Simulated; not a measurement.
# MgS3: one candidate structure, part 3 of 4

Where does MgS3 go from the start given, LaBr3 type (P6_3/m, No. 176)?

DFT PBE, scalar-relativistic, plane waves, PAW. The steps go on from the part before.

**4. A loose first relaxation**

File input.yaml:

```yaml
crystal:
  lattice:
    - [6.9369322488, 0.0, 0.0]
    - [-3.4684661244, 6.0075595518, 0.0]
    - [0.0, 0.0, 3.5036517285]
  atoms:
    - { symbol: Mg, position: [0.3333333333, 0.6666666667, 0.25] }
    - { symbol: Mg, position: [0.6666666667, 0.3333333333, 0.75] }
    - { symbol: S, position: [0.3322814656, 0.1661407328, 0.25] }
    - { symbol: S, position: [0.1661407328, 0.3322814656, 0.75] }
    - { symbol: S, position: [0.8338592672, 0.1661407328, 0.25] }
    - { symbol: S, position: [0.6677185344, 0.8338592672, 0.75] }
    - { symbol: S, position: [0.8338592672, 0.6677185344, 0.25] }
    - { symbol: S, position: [0.1661407328, 0.8338592672, 0.75] }
basis:
  ecutwfc: 420
kpoints:
  mp_grid: { grid: [3, 3, 6] }
hamiltonian:
  xc: pbe
scf:
  occupations: { method: gaussian, width: 0.1 }
  lower_state_search: "off"
output:
  forces: true
  stress: true
  eigenvalues: true
relax:
  adjacent_minimum: "off"
  f_tol: 0.04
  max_steps: 70
  cell: { stress_tol: 0.4 }
```

Run with:

```bash
$ dft run input.yaml --threads 1 --pin off --max-ram 2560MiB --backend cpu --events-out ev --progress --plain --runs-dir out
```

The log of the run:

```text
Warning: RAYON_NUM_THREADS=1 ignored (pool sized by the plan → 1); use --threads N
Engine: dft, x86_64-unknown-linux-gnu
Pseudopotentials: kind: paw
Pseudopotential: Mg, paw, valence charge 10, recommended cutoff 420 eV (normal), Mg.paw
Pseudopotential: S, paw, valence charge 6, recommended cutoff 420 eV (normal), S.paw
Functional definition: PBE
  parameter kappa = 0.804
  parameter beta = 0.06672455060314922
  exchange = pbe_x(kappa = kappa, mu = beta*pi^2/3)
  correlation = pbe_c(beta = beta)
Crystal: 8 atoms, lattice volume = 146.011 Å³
Basis set: ecut = 420 eV, 2837 PW (Γ), exchange–correlation on 96×96×48 points (8 copies of the dense FFT grid, shifted against one another)
Bands: 36, of which v1, the nominal top of the filled ones, is band 28 counted from 1 (27 counted from 0)
Symmetry: 24 space group operations
Space group: P63/mmc (ITA 194), of the structure as read, at distance tolerance 5.3e-5 Å
k-points: 12 of 54
Non-local potential: Mg, projectors of the file, l = 0: 3, l = 1: 2, l = 2: 1
Non-local potential: S, projectors of the file, l = 0: 2, l = 1: 2, l = 2: 2
PAW form: soft (Blöchl's): semilocal exchange-correlation on the pseudo side does not see the compensation charge
PAW one-centre angular grid: Mg, 110 points (default); XC on 64 Gauss nodes
PAW one-centre angular grid: S, 110 points (default); XC on 64 Gauss nodes
Initial density: superposition of atomic densities (neutral atoms: chi_scale 0, normalization atom), corrected by the library's trained network
Initial wavefunctions: pseudopotential atomic-orbital guess
Functional: x = pbe(κ = 0.804, μ = 0.2195149727645171), c = pbe(β = 0.06672455060314922)
SCF iter   1: F=—  HF=-9259.585688 eV  |F-HF|=—  |Δ(HF+E_count)|=         —  Δρ=2.85e-3  dr2=1.55e-2  ethr=1.77e-3  ⟨swp⟩=8.4  Hψ=1892  notcnv=0
preconditioner: auto → Kerker (q_TF=auto, 2.326 Å⁻¹)  [metal: Δε(μ)=0.067 eV  Ē_g=8.838 eV  σ=0.100 eV  W_gap=0.35  n_scr=32 (ndim 8)  ℏωp=19.4 eV  f_vac=0.000  D(μ)=6.29/eV (n_scr^D=68)]
SCF iter   2: F=—  HF=-9259.586886 eV  |F-HF|=—  |Δ(HF+E_count)|=   1.20e-3  Δρ=1.60e-3  dr2=5.32e-3  ethr=2.77e-5  ⟨swp⟩=2.0  Hψ=720  notcnv=0
SCF iter   3: F=—  HF=-9259.587702 eV  |F-HF|=—  |Δ(HF+E_count)|=   8.17e-4  Δρ=2.96e-4  dr2=2.12e-4  ethr=9.49e-6  ⟨swp⟩=2.0  Hψ=574  notcnv=0
SCF iter   4: F=—  HF=-9259.587727 eV  |F-HF|=—  |Δ(HF+E_count)|=   2.44e-5  Δρ=8.33e-5  dr2=1.10e-5  ethr=3.78e-7  ⟨swp⟩=2.1  Hψ=553  notcnv=0
SCF iter   5: F=—  HF=-9259.587849 eV  |F-HF|=—  |Δ(HF+E_count)|=   1.22e-4  Δρ=2.45e-5  dr2=1.26e-6  ethr=1.96e-8  ⟨swp⟩=2.0  Hψ=704  notcnv=0
SCF iter   6: F=—  HF=-9259.587850 eV  |F-HF|=—  |Δ(HF+E_count)|=   5.78e-7  Δρ=7.86e-6  dr2=1.38e-7  ethr=2.25e-9  ⟨swp⟩=2.0  Hψ=741  notcnv=0
SCF iter   7: F=-9259.587850 eV  HF=-9259.587850 eV  |F-HF|=5.01e-9  |Δ(HF+E_count)|=   1.02e-8  Δρ=3.00e-6  dr2=2.87e-8  ethr=1.79e-10  ⟨swp⟩=8.4  Hψ=1849  notcnv=0
SCF 1 converged in 7 iterations: F = -9259.587850 eV  dr2 = 2.87e-8
relax step   1: F+E_penalty+E_count = -9259.58784974 eV  Δ(F+E_penalty+E_count) = +0.000e0 eV  max|allowed force component| = 2.252e-1 eV/Å  Δτ_max = 0.0000 Å  P = -0.364 GPa  Ω = 146.011 Å³  (7 SCF iters, dr2 threshold 1.00e-7 eV, accepted)
Crystal: 8 atoms, lattice volume = 144.950 Å³
Basis set: ecut = 420 eV, 2807 PW (Γ), exchange–correlation on 96×96×48 points (8 copies of the dense FFT grid, shifted against one another)
Initial density: handed on by an earlier stage of this run
Initial wavefunctions: those handed on with the density
iter 1 solved again at ethr=9.19e-6 eV; its pass at ethr=3.10e-3 eV (dr2=5.15e-3 eV) is discarded
SCF iter   1: F=—  HF=-9259.625665 eV  |F-HF|=—  |Δ(HF+E_count)|=         —  Δρ=2.37e-3  dr2=5.06e-3  ethr=9.19e-6  ⟨swp⟩=1.2  Hψ=2035  notcnv=0
preconditioner: auto → Kerker (q_TF=auto, 2.328 Å⁻¹)  [metal: Δε(μ)=0.040 eV  Ē_g=8.900 eV  σ=0.100 eV  W_gap=0.22  n_scr=32 (ndim 8)  ℏωp=19.5 eV  f_vac=0.000  D(μ)=6.07/eV (n_scr^D=44)]
SCF iter   2: F=—  HF=-9259.624721 eV  |F-HF|=—  |Δ(HF+E_count)|=   9.45e-4  Δρ=1.31e-3  dr2=1.59e-3  ethr=9.03e-6  ⟨swp⟩=1.0  Hψ=432  notcnv=0
SCF iter   3: F=—  HF=-9259.624372 eV  |F-HF|=—  |Δ(HF+E_count)|=   3.48e-4  Δρ=1.46e-4  dr2=5.71e-5  ethr=2.85e-6  ⟨swp⟩=2.8  Hψ=704  notcnv=0
SCF iter   4: F=—  HF=-9259.624579 eV  |F-HF|=—  |Δ(HF+E_count)|=   2.06e-4  Δρ=4.25e-5  dr2=5.66e-6  ethr=1.02e-7  ⟨swp⟩=2.3  Hψ=591  notcnv=0
iter 5 did not close the SCF: its close was put off for the readings that it lacked (scf_convergence_deferred on its scf_iter line)
SCF iter   5: F=-9259.624577 eV  HF=-9259.624577 eV  |F-HF|=5.20e-9  |Δ(HF+E_count)|=   1.20e-6  Δρ=1.10e-5  dr2=1.99e-7  ethr=1.01e-8  ⟨swp⟩=2.0  Hψ=582  notcnv=0
SCF iter   6: F=-9259.624578 eV  HF=-9259.624578 eV  |F-HF|=1.44e-9  |Δ(HF+E_count)|=   3.91e-8  Δρ=1.86e-6  dr2=6.04e-9  ethr=3.55e-10  ⟨swp⟩=2.3  Hψ=1563  notcnv=0
SCF 2 converged in 6 iterations: F = -9259.624578 eV  dr2 = 6.04e-9
relax step   2: F+E_penalty+E_count = -9259.62457751 eV  Δ(F+E_penalty+E_count) = -3.673e-2 eV  max|allowed force component| = 1.126e-1 eV/Å  Δτ_max = 0.0338 Å  P = -0.048 GPa  Ω = 144.950 Å³  energy of the carried Pulay correction = +3.160e-5 eV  (6 SCF iters, dr2 threshold 8.00e-7 eV, accepted)
Crystal: 8 atoms, lattice volume = 144.995 Å³
Basis set: ecut = 420 eV, 2831 PW (Γ), exchange–correlation on 96×96×48 points (8 copies of the dense FFT grid, shifted against one another)
iter 1 solved again at ethr=8.69e-6 eV; its pass at ethr=3.10e-3 eV (dr2=4.87e-3 eV) is discarded
SCF iter   1: F=—  HF=-9259.635941 eV  |F-HF|=—  |Δ(HF+E_count)|=         —  Δρ=2.35e-3  dr2=5.15e-3  ethr=8.69e-6  ⟨swp⟩=2.0  Hψ=2036  notcnv=0
preconditioner: auto → Resta (q_TF=auto, 2.328 Å⁻¹)  ε∞=5.8  [insulator: Δε(μ)=0.141 eV  Ē_g=8.918 eV  σ=0.100 eV  W_gap=0.68  n_scr=32 (ndim 8)  ℏωp=19.5 eV  f_vac=0.000  D(μ)=3.78/eV (n_scr^D=32)  ε∞_Penn≈5.8]
SCF iter   2: F=—  HF=-9259.634868 eV  |F-HF|=—  |Δ(HF+E_count)|=   1.07e-3  Δρ=1.22e-3  dr2=1.57e-3  ethr=8.69e-6  ⟨swp⟩=1.0  Hψ=432  notcnv=0
SCF iter   3: F=—  HF=-9259.634446 eV  |F-HF|=—  |Δ(HF+E_count)|=   4.23e-4  Δρ=1.42e-4  dr2=4.31e-5  ethr=2.81e-6  ⟨swp⟩=2.2  Hψ=553  notcnv=0
SCF iter   4: F=—  HF=-9259.634720 eV  |F-HF|=—  |Δ(HF+E_count)|=   2.74e-4  Δρ=4.63e-5  dr2=5.57e-6  ethr=7.69e-8  ⟨swp⟩=2.2  Hψ=610  notcnv=0
iter 5 did not close the SCF: its close was put off for the readings that it lacked (scf_convergence_deferred on its scf_iter line)
SCF iter   5: F=-9259.634718 eV  HF=-9259.634718 eV  |F-HF|=6.71e-8  |Δ(HF+E_count)|=   1.30e-6  Δρ=1.49e-5  dr2=2.51e-7  ethr=9.95e-9  ⟨swp⟩=2.3  Hψ=661  notcnv=0
SCF iter   6: F=-9259.634718 eV  HF=-9259.634718 eV  |F-HF|=1.11e-9  |Δ(HF+E_count)|=   3.22e-8  Δρ=2.86e-6  dr2=1.23e-8  ethr=4.48e-10  ⟨swp⟩=2.0  Hψ=1475  notcnv=0
SCF 3 converged in 6 iterations: F = -9259.634718 eV  dr2 = 1.23e-8
relax step   3: F+E_penalty+E_count = -9259.63471841 eV  Δ(F+E_penalty+E_count) = -1.014e-2 eV  max|allowed force component| = 2.770e-2 eV/Å  Δτ_max = 0.0345 Å  P = -0.159 GPa  Ω = 144.995 Å³  energy of the carried Pulay correction = +3.027e-5 eV  (6 SCF iters, dr2 threshold 7.92e-7 eV, accepted)
Initial wavefunctions: pseudopotential atomic-orbital guess (no wavefunctions were taken with the density)
iter 1 solved again at ethr=2.73e-7 eV; its pass at ethr=3.10e-3 eV (dr2=1.53e-4 eV) is discarded
SCF iter   1: F=—  HF=-9259.634413 eV  |F-HF|=—  |Δ(HF+E_count)|=         —  Δρ=1.67e-5  dr2=2.02e-8  ethr=2.73e-7  ⟨swp⟩=3.0  Hψ=2960  notcnv=0
eigensolver tolerance schedule: the retry pair's looser diagonalisation over-reported the residual by 7570.58 of it (diagonalisation noise at 2.01 of the residual, at the tolerance the schedule requests for it); recorded, not acted on — ethr = c·dr2/N_el stays at c = 1.0e-1
preconditioner: auto → Resta (q_TF=auto, 2.328 Å⁻¹)  ε∞=5.8  [insulator: Δε(μ)=0.140 eV  Ē_g=8.913 eV  σ=0.100 eV  W_gap=0.68  n_scr=32 (ndim 8)  ℏωp=19.5 eV  f_vac=0.000  D(μ)=3.84/eV (n_scr^D=32)  ε∞_Penn≈5.8]
SCF iter   2: F=—  HF=-9259.634704 eV  |F-HF|=—  |Δ(HF+E_count)|=   2.91e-4  Δρ=8.52e-6  dr2=9.18e-9  ethr=3.61e-11  ⟨swp⟩=3.0  Hψ=859  notcnv=0
iter 3 did not close the SCF: its close was put off for the readings that it lacked (scf_convergence_deferred on its scf_iter line)
SCF iter   3: F=-9259.634705 eV  HF=-9259.634705 eV  |F-HF|=2.62e-9  |Δ(HF+E_count)|=   8.90e-7  Δρ=8.77e-7  dr2=6.76e-10  ethr=1.64e-11  ⟨swp⟩=2.6  Hψ=717  notcnv=0
iter 4 did not close the SCF: its close was put off for the readings that it lacked (scf_convergence_deferred on its scf_iter line)
SCF iter   4: F=-9259.634705 eV  HF=-9259.634705 eV  |F-HF|=6.86e-10  |Δ(HF+E_count)|=   2.14e-9  Δρ=4.26e-7  dr2=1.44e-10  ethr=1.21e-12  ⟨swp⟩=2.8  Hψ=795  notcnv=0
iter 5 did not close the SCF: its close was put off for the readings that it lacked (scf_convergence_deferred on its scf_iter line)
SCF iter   5: F=-9259.634705 eV  HF=-9259.634705 eV  |F-HF|=1.13e-10  |Δ(HF+E_count)|=  5.97e-10  Δρ=1.28e-7  dr2=1.10e-11  ethr=1.00e-12  ⟨swp⟩=1.0  Hψ=432  notcnv=0
SCF iter   6: F=-9259.634705 eV  HF=-9259.634705 eV  |F-HF|=0.00e0  |Δ(HF+E_count)|=  1.13e-10  Δρ=1.60e-8  dr2=2.26e-13  ethr=1.00e-12  ⟨swp⟩=1.5  Hψ=988  notcnv=0
SCF 4 converged in 6 iterations: F = -9259.634705 eV  dr2 = 2.26e-13
relax step   4: F+E_penalty+E_count = -9259.63470501 eV  Δ(F+E_penalty+E_count) = +1.340e-5 eV  max|allowed force component| = 2.770e-2 eV/Å  Δτ_max = 0.0000 Å  P = -0.159 GPa  Ω = 144.995 Å³  stress off target by 2.02e-1 GPa  SCF on the basis re-selected at this cell (its energy is not comparable with the rows above)  (6 SCF iters)
basis re-selected at this cell: Δ(F+E_penalty+E_count) = +1.340e-5 eV, ΔP = +0.000 GPa vs the last step (what re-selecting the basis moved, of the pressure what is left beyond the Pulay correction that the steps carried, after the strain that the cell walked since its last selection, with what the two solves' SCF thresholds leave and, on support functions, any second-order correction that the steps lacked; it is no measure of the basis error at this ecutwfc). This SCF's stress stands 2.02e-1 GPa from its target on what of the cell is left free (relax.cell.stress_tol is 4.00e-1 GPa) and its largest allowed force component is 2.77e-2 eV/Å (relax.f_tol is 4.00e-2 eV/Å): within both
SCF converged after 6 iterations
Free energy (F): -9259.634705 eV
Harris-Foulkes:  -9259.634705 eV  (|F-HF|=0.00e0)
Internal energy: -9259.615499 eV  (E = F + TS)
E sigma→0 (E₀):  -9259.625102 eV
Entropy (-TS):   -0.019206 eV (-2.401 meV/atom)
Fermi energy:    7.492661 eV
--- Per-component energies (eV) ---
  E_band       = -649.006174
  E_kinetic    = 782.808538
  E_local      = -3745.757023  (includes V_loc(G=0)·N_el)
  E_nonlocal   = 365.695072
  E_hartree    = 1315.545748
  E_xc         = -636.895776
  E_vxc        = -594.797961  (∫ρ·V_xc dr)
  E_paw        = -4186.960943  (= ΣΔE_a)
  E_vpaw       = -88.046300  (= ΣTr[D̂ρ^β])
  E_aug_tail   = 0.000005  (compensation charges beyond the density's cutoff)
  E_ewald      = -3154.051120
  E_smearing   = -0.019206  (= −TS)
  E_closure    = 0.000000  (closes the sum)
  Σ components = -9259.634705   (vs F -9259.634705, Δ=0.00e0)
--- Forces (eV/Å), atoms counted from 1 ---
  atom   1  Mg    -0.00000000     0.00000000    -0.00000000
  atom   2  Mg    -0.00000000    -0.00000000     0.00000000
  atom   3  S      0.02399171     0.01385162     0.00000000
  atom   4  S     -0.00000000     0.02770324     0.00000000
  atom   5  S     -0.02399171     0.01385162     0.00000000
  atom   6  S     -0.02399171    -0.01385162    -0.00000000
  atom   7  S      0.00000000    -0.02770324    -0.00000000
  atom   8  S      0.02399171    -0.01385162     0.00000000
  max |Σ_I F_I| component: 4.16e-17 eV/Å
--- Stress (GPa, compression-positive) ---
       -0.137996      -0.000000      -0.000000
       -0.000000      -0.137996       0.000000
       -0.000000       0.000000      -0.201598
  P = ⅓ Tr σ = -0.1592 GPa (-1.592 kbar)
--- Band table (eV; the first three rows and the last of 12) ---
  k-point 0: bands = ["-68.7979", "-68.7979", "-35.5623", "-35.5623", "-35.5620", "-35.5620", "-35.5296", "-35.5295", "-8.1733", "-6.5751", "-6.5751", "-4.3642", "-4.3642", "-3.3262", "0.7888", "3.1145", "3.1500", "3.9073", "3.9073", "4.5398", "4.5398", "4.5603", "4.5603", "4.6320", "6.6004", "6.6004", "6.9766", "6.9766", "7.7349", "7.7349", "8.4617", "9.8894", "10.5793", "11.5032", "11.5032", "11.5728"]
  k-point 1: bands = ["-68.7978", "-68.7978", "-35.5621", "-35.5621", "-35.5619", "-35.5619", "-35.5309", "-35.5308", "-7.9098", "-6.3524", "-6.3524", "-4.3169", "-4.3169", "-3.6248", "1.0370", "2.0258", "2.4126", "2.4126", "3.4203", "4.1346", "4.1346", "5.6859", "5.6859", "5.7603", "5.7603", "5.8950", "6.8892", "6.8892", "7.1066", "8.9520", "8.9520", "8.9585", "10.1321", "11.0227", "12.2515", "12.2515"]
  k-point 2: bands = ["-68.7977", "-68.7977", "-35.5618", "-35.5618", "-35.5617", "-35.5617", "-35.5334", "-35.5333", "-7.1421", "-5.7354", "-5.7354", "-4.6148", "-4.3846", "-4.3846", "1.2133", "1.2133", "1.5815", "1.6626", "2.5560", "2.5560", "4.2205", "5.2521", "5.7323", "5.8556", "5.8556", "6.3828", "6.3828", "7.1894", "7.5641", "7.5641", "9.2039", "9.2039", "10.1777", "11.8873", "12.4640", "12.4640"]
  k-point 11: bands = ["-68.7977", "-68.7977", "-35.5616", "-35.5616", "-35.5616", "-35.5616", "-35.5346", "-35.5346", "-5.6652", "-5.6652", "-5.3143", "-5.3143", "-4.9650", "-4.9650", "1.1642", "1.1642", "1.5791", "1.5791", "3.0716", "3.0716", "4.4365", "4.4365", "4.5600", "4.5600", "5.6566", "5.6566", "6.5219", "6.5219", "7.8205", "7.8205", "8.6237", "8.6237", "11.2399", "11.2399", "12.9322", "12.9322"]
--- Relaxed structure (3 steps of the walk, 3 accepted, 1 SCFs on fresh bases) ---
  F+E_penalty+E_count = -9259.63470501 eV   max|allowed force component| = 2.770e-2 eV/Å   (the final SCF, on the basis selected at the relaxed cell)
  cell:  # Å, volume = 144.9947 Å³
    - [6.882252842479104, 0.0, 0.0]
    - [-3.441126421239552, 5.9602057968545665, 0.0]
    - [0.0, 0.0, 3.5347632997700336]
  atoms:
    - { symbol: Mg, position: [0.33333333333333326, 0.6666666666666666, 0.24999999999999997] }
    - { symbol: Mg, position: [0.6666666666666666, 0.33333333333333326, 0.75] }
    - { symbol: S, position: [0.3209120132323382, 0.1604560066161691, 0.24999999999999997] }
    - { symbol: S, position: [0.1604560066161691, 0.3209120132323382, 0.75] }
    - { symbol: S, position: [0.8395439933838307, 0.1604560066161691, 0.24999999999999997] }
    - { symbol: S, position: [0.6790879867676616, 0.8395439933838307, 0.75] }
    - { symbol: S, position: [0.8395439933838307, 0.6790879867676617, 0.24999999999999997] }
    - { symbol: S, position: [0.1604560066161691, 0.8395439933838307, 0.75] }
```

Run time: 7.6 s. Hardware: 1 thread of Intel Xeon 6975P-C (Granite Rapids), shared host; peak memory 0.43 GiB.

Step by step:

| step | energy from step 1 (eV/cell) | largest force component (eV/Å) | pressure (GPa) | volume (Å³) |
| --- | --- | --- | --- | --- |
| 1 | 0.0000 | 0.2252 | -0.36 | 146.01 |
| 2 | -0.0367 | 0.1126 | -0.05 | 144.95 |
| 3 | -0.0469 | 0.0277 | -0.16 | 144.99 |
| 4 | -0.0469 | 0.0277 | -0.16 | 144.99 |

Step 1 is the start. Step 4 repeats the geometry before it on a plane-wave basis chosen anew for that cell, so its energy need not be comparable with the rows above.

|  | before | after | change |
| --- | --- | --- | --- |
| a (Å) | 6.937 | 6.882 | -0.8 % |
| b (Å) | 6.937 | 6.882 | -0.8 % |
| c (Å) | 3.504 | 3.535 | +0.9 % |
| volume (Å³/atom) | 18.25 | 18.12 | -0.7 % |
| shortest distance (Å) | 2.656 | 2.604 | -1.9 % |
| space group (0.01 Å) | P6_3/mmc | P6_3/mmc | same |

The run keeps the 24 symmetry operations of the start, so it could not have lowered the symmetry.

(Part 3 of 4 ends here.)
